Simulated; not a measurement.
# Mg16Si8O32 slab, Mg16Si8CO34 slab: relaxing the atoms and single point

Aim: for Mg16Si8O32 slab, Mg16Si8CO34 slab, 4 runs in a chain (relaxing the atoms and single point).

Computed with an electronic-structure code (DFT PBE+D3(BJ), scalar-relativistic, plane waves, PAW, and further levels as typed in the inputs, unless a step's input says otherwise).

**1. The structure to begin with**

It takes space group P2_1/m (No. 11, monoclinic). The conventional cell has a = 4.756 Å, b = 5.980 Å, c = 21.544 Å, α = 90.00°, β = 90.00°, γ = 90.00°. Mg (site symmetry -1) is surrounded by 6 O at 2.07 to 2.13 Å and 2 Si at 2.70 Å. Mg (site symmetry m) has 3 O at 2.05 to 2.07 Å as nearest neighbours. Si (site symmetry m) is surrounded by 4 O at 1.61 to 1.66 Å. O (site symmetry m) is surrounded by 1 Si at 1.61 Å and 2 Mg at 2.09 Å. O (site symmetry m) is surrounded by 1 Si at 1.66 Å and 3 Mg at 2.05 to 2.07 Å. O (site symmetry 1) has 1 Si at 1.64 Å and 2 Mg at 2.07 to 2.13 Å as nearest neighbours.

As a file:

```
Mg Si O
1.0
     9.51200    0.00000    0.00000
     0.00000   11.96000    0.00000
     0.00000    0.00000   21.54416
Mg Si O
16 8 32
Direct
  0.00000 0.00000 0.50000
  0.00000 0.25000 0.50000
  0.24575 0.37500 0.60546
  0.25425 0.12500 0.39454
  0.00000 0.50000 0.50000
  0.00000 0.75000 0.50000
  0.24575 0.87500 0.60546
  0.25425 0.62500 0.39454
  0.50000 0.00000 0.50000
  0.50000 0.25000 0.50000
  0.74575 0.37500 0.60546
  0.75425 0.12500 0.39454
  0.50000 0.50000 0.50000
  0.50000 0.75000 0.50000
  0.74575 0.87500 0.60546
  0.75425 0.62500 0.39454
  0.21325 0.12500 0.54453
  0.28675 0.37500 0.45547
  0.21325 0.62500 0.54453
  0.28675 0.87500 0.45547
  0.71325 0.12500 0.54453
  0.78675 0.37500 0.45547
  0.71325 0.62500 0.54453
  0.78675 0.87500 0.45547
  0.38295 0.12500 0.54340
  0.11705 0.37500 0.45660
  0.36080 0.37500 0.52506
  0.13920 0.12500 0.47494
  0.13875 0.01655 0.57727
  0.36125 0.26655 0.42273
  0.36125 0.48345 0.42273
  0.13875 0.23345 0.57727
  0.38295 0.62500 0.54340
  0.11705 0.87500 0.45660
  0.36080 0.87500 0.52506
  0.13920 0.62500 0.47494
  0.13875 0.51655 0.57727
  0.36125 0.76655 0.42273
  0.36125 0.98345 0.42273
  0.13875 0.73345 0.57727
  0.88295 0.12500 0.54340
  0.61705 0.37500 0.45660
  0.86080 0.37500 0.52506
  0.63920 0.12500 0.47494
  0.63875 0.01655 0.57727
  0.86125 0.26655 0.42273
  0.86125 0.48345 0.42273
  0.63875 0.23345 0.57727
  0.88295 0.62500 0.54340
  0.61705 0.87500 0.45660
  0.86080 0.87500 0.52506
  0.63920 0.62500 0.47494
  0.63875 0.51655 0.57727
  0.86125 0.76655 0.42273
  0.86125 0.98345 0.42273
  0.63875 0.73345 0.57727
```

**2. Relaxing the atoms: Mg16Si8O32 slab, no spin**

input.yaml

```yaml
crystal:
  lattice:
    - [9.512, 0.0, 0.0]
    - [0.0, 11.96, 0.0]
    - [0.0, 0.0, 21.5441564]
  atoms:
    - { symbol: Mg, position: [0.0, 0.0, 0.5] }
    - { symbol: Mg, position: [0.0, 0.25, 0.5] }
    - { symbol: Mg, position: [0.24575, 0.375, 0.6054614605] }
    - { symbol: Mg, position: [0.25425, 0.125, 0.3945385395] }
    - { symbol: Si, position: [0.21325, 0.125, 0.5445344892] }
    - { symbol: Si, position: [0.28675, 0.375, 0.4554655108] }
    - { symbol: O, position: [0.38295, 0.125, 0.5433974384] }
    - { symbol: O, position: [0.11705, 0.375, 0.4566025616] }
    - { symbol: O, position: [0.3608, 0.375, 0.5250624944] }
    - { symbol: O, position: [0.1392, 0.125, 0.4749375056] }
    - { symbol: O, position: [0.13875, 0.01655, 0.5772720764] }
    - { symbol: O, position: [0.36125, 0.26655, 0.4227279236] }
    - { symbol: O, position: [0.36125, 0.48345, 0.4227279236] }
    - { symbol: O, position: [0.13875, 0.23345, 0.5772720764] }
    - { symbol: Mg, position: [0.0, 0.5, 0.5] }
    - { symbol: Mg, position: [0.0, 0.75, 0.5] }
    - { symbol: Mg, position: [0.24575, 0.875, 0.6054614605] }
    - { symbol: Mg, position: [0.25425, 0.625, 0.3945385395] }
    - { symbol: Si, position: [0.21325, 0.625, 0.5445344892] }
    - { symbol: Si, position: [0.28675, 0.875, 0.4554655108] }
    - { symbol: O, position: [0.38295, 0.625, 0.5433974384] }
    - { symbol: O, position: [0.11705, 0.875, 0.4566025616] }
    - { symbol: O, position: [0.3608, 0.875, 0.5250624944] }
    - { symbol: O, position: [0.1392, 0.625, 0.4749375056] }
    - { symbol: O, position: [0.13875, 0.51655, 0.5772720764] }
    - { symbol: O, position: [0.36125, 0.76655, 0.4227279236] }
    - { symbol: O, position: [0.36125, 0.98345, 0.4227279236] }
    - { symbol: O, position: [0.13875, 0.73345, 0.5772720764] }
    - { symbol: Mg, position: [0.5, 0.0, 0.5] }
    - { symbol: Mg, position: [0.5, 0.25, 0.5] }
    - { symbol: Mg, position: [0.74575, 0.375, 0.6054614605] }
    - { symbol: Mg, position: [0.75425, 0.125, 0.3945385395] }
    - { symbol: Si, position: [0.71325, 0.125, 0.5445344892] }
    - { symbol: Si, position: [0.78675, 0.375, 0.4554655108] }
    - { symbol: O, position: [0.88295, 0.125, 0.5433974384] }
    - { symbol: O, position: [0.61705, 0.375, 0.4566025616] }
    - { symbol: O, position: [0.8608, 0.375, 0.5250624944] }
    - { symbol: O, position: [0.6392, 0.125, 0.4749375056] }
    - { symbol: O, position: [0.63875, 0.01655, 0.5772720764] }
    - { symbol: O, position: [0.86125, 0.26655, 0.4227279236] }
    - { symbol: O, position: [0.86125, 0.48345, 0.4227279236] }
    - { symbol: O, position: [0.63875, 0.23345, 0.5772720764] }
    - { symbol: Mg, position: [0.5, 0.5, 0.5] }
    - { symbol: Mg, position: [0.5, 0.75, 0.5] }
    - { symbol: Mg, position: [0.74575, 0.875, 0.6054614605] }
    - { symbol: Mg, position: [0.75425, 0.625, 0.3945385395] }
    - { symbol: Si, position: [0.71325, 0.625, 0.5445344892] }
    - { symbol: Si, position: [0.78675, 0.875, 0.4554655108] }
    - { symbol: O, position: [0.88295, 0.625, 0.5433974384] }
    - { symbol: O, position: [0.61705, 0.875, 0.4566025616] }
    - { symbol: O, position: [0.8608, 0.875, 0.5250624944] }
    - { symbol: O, position: [0.6392, 0.625, 0.4749375056] }
    - { symbol: O, position: [0.63875, 0.51655, 0.5772720764] }
    - { symbol: O, position: [0.86125, 0.76655, 0.4227279236] }
    - { symbol: O, position: [0.86125, 0.98345, 0.4227279236] }
    - { symbol: O, position: [0.63875, 0.73345, 0.5772720764] }
scf:
  occupations: { method: gaussian, width: 0.02 }
output:
  forces: true
  write_density: true
  write_potential: true
  elf: true
  volumetric_format: npy
hamiltonian:
  xc: pbe
  dispersion: d3bj
kpoints:
  mp_grid: { grid: [2, 2, 1] }
efield:
  axis: 3
  dipole_correction: true
relax:
  f_tol: 0.015
  max_steps: 80
  constraints: [{ sites: [3, 11, 12, 17, 25, 26, 31, 39, 40, 45, 53, 54] }]
```

On the command line:

```console
dft run input.yaml --threads 8 --pin off --max-ram 12288MiB --backend cpu --events-out ev --progress --plain --runs-dir out
```

Log:

```text
Warning: RAYON_NUM_THREADS=8 ignored (pool sized by the plan → 8); use --threads N
Engine: dft, aarch64-unknown-linux-gnu
Pseudopotentials: kind: paw
Pseudopotential: Mg, paw, valence charge 10, recommended cutoff 420 eV (normal), Mg.paw
Pseudopotential: Si, paw, valence charge 4, recommended cutoff 420 eV (normal), Si.paw
Pseudopotential: O, paw, valence charge 6, recommended cutoff 420 eV (normal), O.paw
Functional definition: PBE
  parameter kappa = 0.804
  parameter beta = 0.06672455060314922
  exchange = pbe_x(kappa = kappa, mu = beta*pi^2/3)
  correlation = pbe_c(beta = beta)
Crystal: 56 atoms, lattice volume = 2450.939 Å³
Basis set: ecut = 420 eV, 47793 PW (Γ), exchange–correlation on 128×160×300 points (8 copies of the dense FFT grid, shifted against one another)
Bands: 248, of which v1, the nominal top of the filled ones, is band 192 counted from 1 (191 counted from 0)
Symmetry: 8 space group operations
k-points: 4
Non-local potential: Mg, projectors of the file, l = 0: 3, l = 1: 2, l = 2: 1
Non-local potential: Si, projectors of the file, l = 0: 2, l = 1: 2, l = 2: 2
Non-local potential: O, projectors of the file, l = 0: 2, l = 1: 2, l = 2: 1
PAW form: soft (Blöchl's): semilocal exchange-correlation on the pseudo side does not see the compensation charge
PAW one-centre angular grid: Mg, 110 points (default); XC on 64 Gauss nodes
PAW one-centre angular grid: Si, 110 points (default); XC on 64 Gauss nodes
PAW one-centre angular grid: O, 110 points (default); XC on 64 Gauss nodes
Initial density: superposition of atomic densities (neutral atoms: chi_scale 0, normalization atom), corrected by the library's trained network
Initial wavefunctions: pseudopotential atomic-orbital guess
Functional: x = pbe(κ = 0.804, μ = 0.2195149727645171), c = pbe(β = 0.06672455060314922)
SCF iter   1: F=—  HF=-54088.990702 eV  |F-HF|=—  |Δ(HF+E_count)|=         —  Δρ=1.35e-3  dr2=9.07e-2  ethr=1.77e-3  p=0.000 e·Å  D=6.68e-14 V/Å  ΔV_dip=-0.00 eV  dr2_dipole=1.65e-11  V_vac-E_F(+/−)=3.01/3.01 eV  ⟨swp⟩=6.0  Hψ=3956  notcnv=0  defer=131
efield: sawtooth ramp at fractional position 0.9500 (placed from the atoms, in the widest stretch of the axis that holds none; the zero of the levels goes with the place), width 0.1000; the density the first Hamiltonian is built on has a dipole p = 0.000 e·Å; the dipole correction subtracts the counter field D = 6.68e-14 V/Å, which shifts the + side's vacuum level by -0.00 eV against the − side's; the planar-averaged density in the ramp window peaks in size at 9.9e-6 e/Å³
preconditioner: auto → Resta (q_TF=auto, 2.003 Å⁻¹)  ε∞=2.1  [insulator: Δε(μ)=1.636 eV  Ē_g=11.615 eV  σ=0.020 eV  W_gap=1.00  n_scr=320 (ndim 8)  ℏωp=12.0 eV  f_vac=0.704  D(μ)=0.00/eV (n_scr^D=0)  ε∞_Penn≈2.1  vacuum switching on, ρ_ref=9.8e-3 e/Å³]
SCF iter   2: F=—  HF=-54089.002773 eV  |F-HF|=—  |Δ(HF+E_count)|=   1.21e-2  Δρ=8.80e-4  dr2=1.62e-2  ethr=2.36e-5  p=0.000 e·Å  D=2.24e-7 V/Å  ΔV_dip=-0.00 eV  dr2_dipole=1.15e-12  V_vac-E_F(+/−)=2.87/2.87 eV  ⟨swp⟩=3.0  Hψ=1753  notcnv=0  defer=192
SCF iter   3: F=—  HF=-54089.009607 eV  |F-HF|=—  |Δ(HF+E_count)|=   6.83e-3  Δρ=3.24e-4  dr2=3.25e-3  ethr=4.21e-6  p=0.000 e·Å  D=8.77e-8 V/Å  ΔV_dip=-0.00 eV  dr2_dipole=4.71e-12  V_vac-E_F(+/−)=2.81/2.81 eV  ⟨swp⟩=2.0  Hψ=1344  notcnv=0  defer=192
SCF iter   4: F=—  HF=-54089.012052 eV  |F-HF|=—  |Δ(HF+E_count)|=   2.44e-3  Δρ=9.85e-5  dr2=2.28e-4  ethr=8.46e-7  p=-0.000 e·Å  D=-2.37e-7 V/Å  ΔV_dip=0.00 eV  dr2_dipole=8.64e-12  V_vac-E_F(+/−)=2.76/2.76 eV  ⟨swp⟩=2.0  Hψ=1216  notcnv=0  defer=192
SCF iter   5: F=—  HF=-54089.012219 eV  |F-HF|=—  |Δ(HF+E_count)|=   1.67e-4  Δρ=8.92e-5  dr2=1.61e-4  ethr=5.94e-8  p=0.000 e·Å  D=3.16e-7 V/Å  ΔV_dip=-0.00 eV  dr2_dipole=1.38e-11  V_vac-E_F(+/−)=2.75/2.75 eV  ⟨swp⟩=2.0  Hψ=1356  notcnv=0  defer=192
[... 95 lines left out ...]
  atom  56  O      0.00024686    -0.00213137    -0.00138321
  max |Σ_I F_I| component: 1.02e-4 eV/Å
--- Band table (eV) ---
[... 4 lines left out ...]
--- Relaxed structure (9 steps of the walk, 9 accepted, 0 SCFs on fresh bases) ---
  F+E_penalty+E_count = -54093.35012479 eV   max|allowed force component| = 7.671e-3 eV/Å
  atoms:
    - { symbol: Mg, position: [-0.00161316534913324, 0.0023753216019308373, 0.4988948467994673] }
    - { symbol: Mg, position: [-0.00161316534913324, 0.24762467839806915, 0.4988948467994673] }
    - { symbol: Mg, position: [0.22156241194045057, 0.375, 0.5816240099026779] }
    - { symbol: Mg, position: [0.25425, 0.125, 0.3945385395] }
    - { symbol: Si, position: [0.20981224748679753, 0.125, 0.5434356458827136] }
    - { symbol: Si, position: [0.2897470371193718, 0.375, 0.4541280609438032] }
    - { symbol: O, position: [0.3772122019671987, 0.125, 0.5361428420650814] }
    - { symbol: O, position: [0.12291036410903987, 0.375, 0.46384410229300255] }
    - { symbol: O, position: [0.37238601401289206, 0.375, 0.5240485737253985] }
    - { symbol: O, position: [0.13225767403748237, 0.125, 0.47016010182239126] }
    - { symbol: O, position: [0.13829119455239877, 0.015322363031219158, 0.5756710071005374] }
    - { symbol: O, position: [0.36125, 0.26655, 0.42272792360000006] }
    - { symbol: O, position: [0.36125, 0.48345000000000005, 0.42272792360000006] }
    - { symbol: O, position: [0.13829119455239877, 0.2346776369687808, 0.5756710071005374] }
    - { symbol: Mg, position: [-0.00161316534913324, 0.5023753216019309, 0.4988948467994673] }
    - { symbol: Mg, position: [-0.00161316534913324, 0.7476246783980691, 0.4988948467994673] }
    - { symbol: Mg, position: [0.22156241194045057, 0.875, 0.5816240099026779] }
    - { symbol: Mg, position: [0.25425, 0.625, 0.3945385395] }
    - { symbol: Si, position: [0.20981224748679753, 0.625, 0.5434356458827136] }
    - { symbol: Si, position: [0.2897470371193718, 0.875, 0.4541280609438032] }
    - { symbol: O, position: [0.3772122019671987, 0.625, 0.5361428420650814] }
    - { symbol: O, position: [0.12291036410903987, 0.875, 0.46384410229300255] }
    - { symbol: O, position: [0.37238601401289206, 0.875, 0.5240485737253985] }
    - { symbol: O, position: [0.13225767403748237, 0.625, 0.47016010182239126] }
    - { symbol: O, position: [0.13829119455239877, 0.515322363031219, 0.5756710071005374] }
    - { symbol: O, position: [0.36125, 0.76655, 0.42272792360000006] }
    - { symbol: O, position: [0.36125, 0.9834500000000002, 0.42272792360000006] }
    - { symbol: O, position: [0.13829119455239877, 0.7346776369687811, 0.5756710071005374] }
    - { symbol: Mg, position: [0.49838683465086686, 0.0023753216019308378, 0.4988948467994673] }
    - { symbol: Mg, position: [0.49838683465086686, 0.24762467839806915, 0.4988948467994673] }
    - { symbol: Mg, position: [0.7215624119404505, 0.375, 0.5816240099026779] }
    - { symbol: Mg, position: [0.75425, 0.125, 0.3945385395] }
    - { symbol: Si, position: [0.7098122474867977, 0.125, 0.5434356458827136] }
    - { symbol: Si, position: [0.7897470371193716, 0.375, 0.4541280609438032] }
    - { symbol: O, position: [0.8772122019671986, 0.125, 0.5361428420650814] }
    - { symbol: O, position: [0.6229103641090399, 0.375, 0.46384410229300255] }
    - { symbol: O, position: [0.8723860140128921, 0.375, 0.5240485737253985] }
    - { symbol: O, position: [0.6322576740374825, 0.125, 0.47016010182239126] }
    - { symbol: O, position: [0.6382911945523988, 0.015322363031219158, 0.5756710071005374] }
    - { symbol: O, position: [0.86125, 0.26655, 0.42272792360000006] }
    - { symbol: O, position: [0.86125, 0.48345000000000005, 0.42272792360000006] }
    - { symbol: O, position: [0.6382911945523988, 0.2346776369687808, 0.5756710071005374] }
    - { symbol: Mg, position: [0.49838683465086686, 0.5023753216019309, 0.4988948467994673] }
    - { symbol: Mg, position: [0.49838683465086686, 0.7476246783980691, 0.4988948467994673] }
    - { symbol: Mg, position: [0.7215624119404505, 0.875, 0.5816240099026779] }
    - { symbol: Mg, position: [0.75425, 0.625, 0.3945385395] }
    - { symbol: Si, position: [0.7098122474867977, 0.625, 0.5434356458827136] }
    - { symbol: Si, position: [0.7897470371193716, 0.875, 0.4541280609438032] }
    - { symbol: O, position: [0.8772122019671986, 0.625, 0.5361428420650814] }
    - { symbol: O, position: [0.6229103641090399, 0.875, 0.46384410229300255] }
    - { symbol: O, position: [0.8723860140128921, 0.875, 0.5240485737253985] }
    - { symbol: O, position: [0.6322576740374825, 0.625, 0.47016010182239126] }
    - { symbol: O, position: [0.6382911945523988, 0.515322363031219, 0.5756710071005374] }
    - { symbol: O, position: [0.86125, 0.76655, 0.42272792360000006] }
    - { symbol: O, position: [0.86125, 0.9834500000000002, 0.42272792360000006] }
    - { symbol: O, position: [0.6382911945523988, 0.7346776369687811, 0.5756710071005374] }
```

Wall time 2.3 min (8 threads of Arm Neoverse V2, shared host); peak memory 9.9 GiB.

The steps of the relaxation:

```
step  E - E(step 1) (eV/cell)  largest force component (eV/Å)
   1                   0.0000                          3.3774
   2                  -2.6851                          1.8202
   3                  -4.0597                          0.5720
   4                  -4.2640                          0.2587
   5                  -4.3164                          0.1590
   6                  -4.3249                          0.1370
   7                  -4.3375                          0.0320
   8                  -4.3379                          0.0163
   9                  -4.3379                          0.0077
```

Step 1 is the start.

A dipole layer in the vacuum cancels the field that periodic copies would set up if the slab's two faces differ.

Atoms 4, 12, 13, 18, 26, 27, 32, 40, 41, 46, 54, 55 (counted from 1; the input counts from 0) are held at their places.

Density in a lattice plane of the grid's cell (edges 9.51 and 21.54 Å, at 0.125 of the third edge), which holds Mg and Si and O.

Values in e/Å³, 12 rows by 6 columns:
```
0.00 0.00 0.00 0.00 0.00 0.00
0.00 0.00 0.00 0.00 0.00 0.00
0.00 0.00 0.00 0.00 0.00 0.00
0.00 0.00 0.00 0.00 0.00 0.00
0.04 0.30 0.23 0.04 0.30 0.23
0.14 1.43 0.54 0.14 1.43 0.54
0.02 0.23 0.13 0.02 0.23 0.13
0.00 0.01 0.01 0.00 0.01 0.01
0.00 0.00 0.00 0.00 0.00 0.00
0.00 0.00 0.00 0.00 0.00 0.00
0.00 0.00 0.00 0.00 0.00 0.00
0.00 0.00 0.00 0.00 0.00 0.00
```
Columns run along the first of these edges and rows up along the second, over one cell in 6 and 12 even steps from the bottom left corner. Atoms in the plane (fractional): Mg at (0.25, 0.39), Si at (0.21, 0.54), O at (0.38, 0.54), O at (0.13, 0.47), Mg at (0.75, 0.39), Si at (0.71, 0.54), O at (0.88, 0.54), O at (0.63, 0.47).

ELF in the same plane.

Ten even steps from '0' (0.00) to '9' (0.81):
```
0000000000
0000000000
0000000000
0000000000
0000000000
0000000000
0000000000
0011400114
2129921299
0995909959
2990029900
0344003440
0000000000
0000000000
0000000000
0000000000
0000000000
0000000000
0000000000
0000000000
```
Columns run along the first of these edges and rows up along the second, over one cell in 10 and 20 even steps from the bottom left corner. Atoms in the plane (fractional): Mg at (0.25, 0.39), Si at (0.21, 0.54), O at (0.38, 0.54), O at (0.13, 0.47), Mg at (0.75, 0.39), Si at (0.71, 0.54), O at (0.88, 0.54), O at (0.63, 0.47).

Both are smooth fields of the valence electrons: close to the nuclei they are not physical.

Maxima of ELF outside the ion cores: 0.86 in the shell around O, 0.6 Å from O; 0.86 beside O, off the lines to its neighbours, 0.7 Å from O; 0.85 on the O–Si line, 0.7 Å from O.

(Continued in part 2 of 3.)
